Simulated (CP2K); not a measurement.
# PM3 run of CHBFNS (SMILES FC1=NBS1)

Aim: the energy difference between two shapes of CHBFNS at PM3, from 2 runs. 

The results are computed with CP2K 2026.2.

**1. Starting point**

CHBFNS has 6 atoms, charge 0, and is taken as a singlet. SMILES: `FC1=NBS1`. The coordinates come from a GFN2-xTB relaxation.

Bond lengths: F1–C2 1.299 Å, C2–N3 1.261 Å, N3–B4 1.489 Å, C2–S5 1.803 Å, B4–S5 1.838 Å, B4–H6 1.156 Å. Angles: F1–C2–N3 128.5°, F1–C2–S5 124.2°, N3–C2–S5 107.3°, C2–N3–B4 91.0°, N3–B4–S5 96.3°, C2–S5–B4 65.4°, N3–B4–H6 130.9°, S5–B4–H6 132.8°.

**2. A single-point energy at PM3**

gas.inp reads:

```
&GLOBAL
 PROJECT gas
 RUN_TYPE ENERGY
 PRINT_LEVEL MEDIUM
&END GLOBAL

&FORCE_EVAL
 METHOD Quickstep
 &DFT
  &QS
   METHOD PM3
   EPS_DEFAULT 1.0E-10
   &SE
    &COULOMB
     CUTOFF [angstrom] 50
     RC_RANGE [angstrom] 0
    &END COULOMB
    &EXCHANGE
     CUTOFF [angstrom] 50
     RC_RANGE [angstrom] 0
    &END EXCHANGE
   &END SE
  &END QS
  &POISSON
   PERIODIC NONE
   POISSON_SOLVER ANALYTIC
  &END POISSON
  &SCF
   SCF_GUESS ATOMIC
   EPS_SCF 1.0E-06
   MAX_SCF 30
   &OT
    MINIMIZER DIIS
    PRECONDITIONER FULL_SINGLE_INVERSE
   &END OT
   &OUTER_SCF
    EPS_SCF 1.0E-06
    MAX_SCF 5
   &END OUTER_SCF
  &END SCF
  &PRINT
   &MOMENTS
    PERIODIC F
    REFERENCE COM
    MAX_MOMENT 1
   &END MOMENTS
   &MO_CUBES
    NLUMO 3
    NHOMO -1
    WRITE_CUBE F
   &END MO_CUBES
   &HIRSHFELD OFF
   &END HIRSHFELD
  &END PRINT
 &END DFT
 &SUBSYS
  &CELL
   ABC 10.2 11.7 9.4
   PERIODIC NONE
  &END CELL
  &COORD
   UNIT bohr
   F      1.9033322    -3.7086631    -0.5646124
   C      0.7569298    -1.5602146    -0.2548296
   N     -1.2137711    -1.0978553     1.0024997
   B     -1.0215859     1.6409626     0.3896048
   S      1.8105466     1.3862086    -1.6045287
   H     -2.2354326     3.3395618     1.0318661
  &END COORD
  &TOPOLOGY
   &CENTER_COORDINATES
   &END CENTER_COORDINATES
  &END TOPOLOGY
 &END SUBSYS
&END FORCE_EVAL
```

Launch:

```console
$ OMP_NUM_THREADS=1 cp2k.psmp -i gas.inp -o gas.out
```

Output (excerpt; [...] marks lines left out):

```text
CP2K| version string:                                       CP2K version 2026.2
[...]
 GLOBAL| Method name                                                        CP2K
[...]
 GLOBAL| Run type                                                         ENERGY
[...]
                             - Atoms:                                          6
[...]
                             - Spherical basis functions:                     21
[...]
 Number of electrons:                                                         26
[...]
     1 OT DIIS     0.80E-01    0.0     0.35007797       -32.1551458034 -3.22E+01
[...]
    22 OT DIIS     0.80E-01    0.0     0.00000095       -35.9725288864 -1.34E-10
  *** SCF run converged in    22 steps ***
  Core-core repulsion energy [eV]:                           1585.54966076837854
  Core Hamiltonian energy [eV]:                             -1602.18904675692716
  Two-electron integral energy [eV]:                        -1924.44581166046351
  Electronic energy [eV]:                                   -2564.41195258715879
  Total energy [eV]:                                         -978.86229181878036
  Atomic reference energy [eV]:                               979.15077859382632
  Heat of formation [kcal/mol]:                                 6.65266360190685
[...]
 SE_DIPOLE| Moment [Debye]          0.40347607      -1.44428345      -0.03244854
 SE_DIPOLE| Derivative [a.u.]       0.00000000       0.00000000       0.00000000
 *** WARNING in qs_scf_post_se.F:140 :: Printing of MO cube files not ***
 *** implemented for Semi-Empirical method.                           ***
 ENERGY| Total FORCE_EVAL ( QS ) energy [hartree]            -35.972528886395970
[...]
```

Wall time 1.2 s (1 thread of AMD EPYC 9R45 (Zen 5), shared host); peak memory 0.19 GiB.

**3. The distorted shape at the same level**

calc.inp reads:

```
&GLOBAL
  PROJECT_NAME calc
  RUN_TYPE ENERGY
  PRINT_LEVEL MEDIUM
&END GLOBAL

&FORCE_EVAL
  METHOD QUICKSTEP
  &DFT
    &QS
      METHOD PM3
      EPS_DEFAULT 1.0E-10
      &SE
        &COULOMB
          CUTOFF [angstrom] 50
          RC_RANGE [angstrom] 0
        &END COULOMB
        &EXCHANGE
          CUTOFF [angstrom] 50
          RC_RANGE [angstrom] 0
        &END EXCHANGE
      &END SE
    &END QS
    &POISSON
      PERIODIC NONE
      POISSON_SOLVER ANALYTIC
    &END POISSON
    &SCF
      SCF_GUESS ATOMIC
      EPS_SCF 1.0E-06
      MAX_SCF 30
      &OT
        MINIMIZER DIIS
        PRECONDITIONER FULL_SINGLE_INVERSE
      &END OT
      &OUTER_SCF
        EPS_SCF 1.0E-06
        MAX_SCF 5
      &END OUTER_SCF
    &END SCF
    &PRINT
      &MOMENTS
        PERIODIC F
        REFERENCE COM
        MAX_MOMENT 1
      &END MOMENTS
      &MO_CUBES
        NLUMO 3
        NHOMO -1
        WRITE_CUBE F
      &END MO_CUBES
      &HIRSHFELD OFF
      &END HIRSHFELD
    &END PRINT
  &END DFT
  &SUBSYS
    &CELL
      ABC 10.6 11.7 9.4
      PERIODIC NONE
    &END CELL
    &COORD
      UNIT bohr
      F      1.9033322    -3.7086631    -0.5646124
      C      2.7276685    -2.0225833    -1.5121834
      N     -1.2137711    -1.0978553     1.0024997
      B     -1.0215859     1.6409626     0.3896048
      S      1.8105466     1.3862086    -1.6045287
      H     -2.2354326     3.3395618     1.0318661
    &END COORD
    &TOPOLOGY
      &CENTER_COORDINATES
      &END CENTER_COORDINATES
    &END TOPOLOGY
  &END SUBSYS
&END FORCE_EVAL
```

Launch:

```console
$ OMP_NUM_THREADS=1 cp2k.psmp -i calc.inp > calc.out 2>&1
```

Output (excerpt; [...] marks lines left out):

```text
CP2K| version string:                                       CP2K version 2026.2
[...]
 GLOBAL| Method name                                                        CP2K
[...]
 GLOBAL| Run type                                                         ENERGY
[...]
                             - Atoms:                                          6
[...]
                             - Spherical basis functions:                     21
[...]
 Number of electrons:                                                         26
[...]
     1 OT DIIS     0.80E-01    0.0     0.31856322       -31.8250895399 -3.18E+01
[...]
    27 OT DIIS     0.80E-01    0.0     0.00000091       -35.7506977465 -1.21E-10
  *** SCF run converged in    27 steps ***
  Core-core repulsion energy [eV]:                           1511.91001066101398
  Core Hamiltonian energy [eV]:                             -1584.14107665203960
  Two-electron integral energy [eV]:                        -1801.18978705656241
  Electronic energy [eV]:                                   -2484.73597018032115
  Total energy [eV]:                                         -972.82595951930682
  Atomic reference energy [eV]:                               979.15077859382632
  Heat of formation [kcal/mol]:                               145.85380435203402
[...]
 SE_DIPOLE| Moment [Debye]          1.11517938       0.50558781      -0.97016209
 SE_DIPOLE| Derivative [a.u.]       0.00000000       0.00000000       0.00000000
 *** WARNING in qs_scf_post_se.F:140 :: Printing of MO cube files not ***
 *** implemented for Semi-Empirical method.                           ***
 ENERGY| Total FORCE_EVAL ( QS ) energy [hartree]            -35.750697746484313
[...]
```

It took 1.2 s on 1 thread of AMD EPYC 9R45 (Zen 5), shared host; peak memory 0.19 GiB.

**4. What came out**

At PM3:

| quantity | value |
| --- | --- |
| first shape: total energy | -35.97253 Eh |
| first shape: dipole moment | 1.50 D |
| first shape: heat of formation | 6.7 kcal/mol |
| distorted shape: total energy | -35.75070 Eh |
| distorted shape: dipole moment | 1.56 D |
| distorted shape: heat of formation | 145.9 kcal/mol |
| energy change with the atoms displaced | 6.036 eV |

What this shows: The first shape isn't relaxed at this level, so the change isn't measured from a minimum.
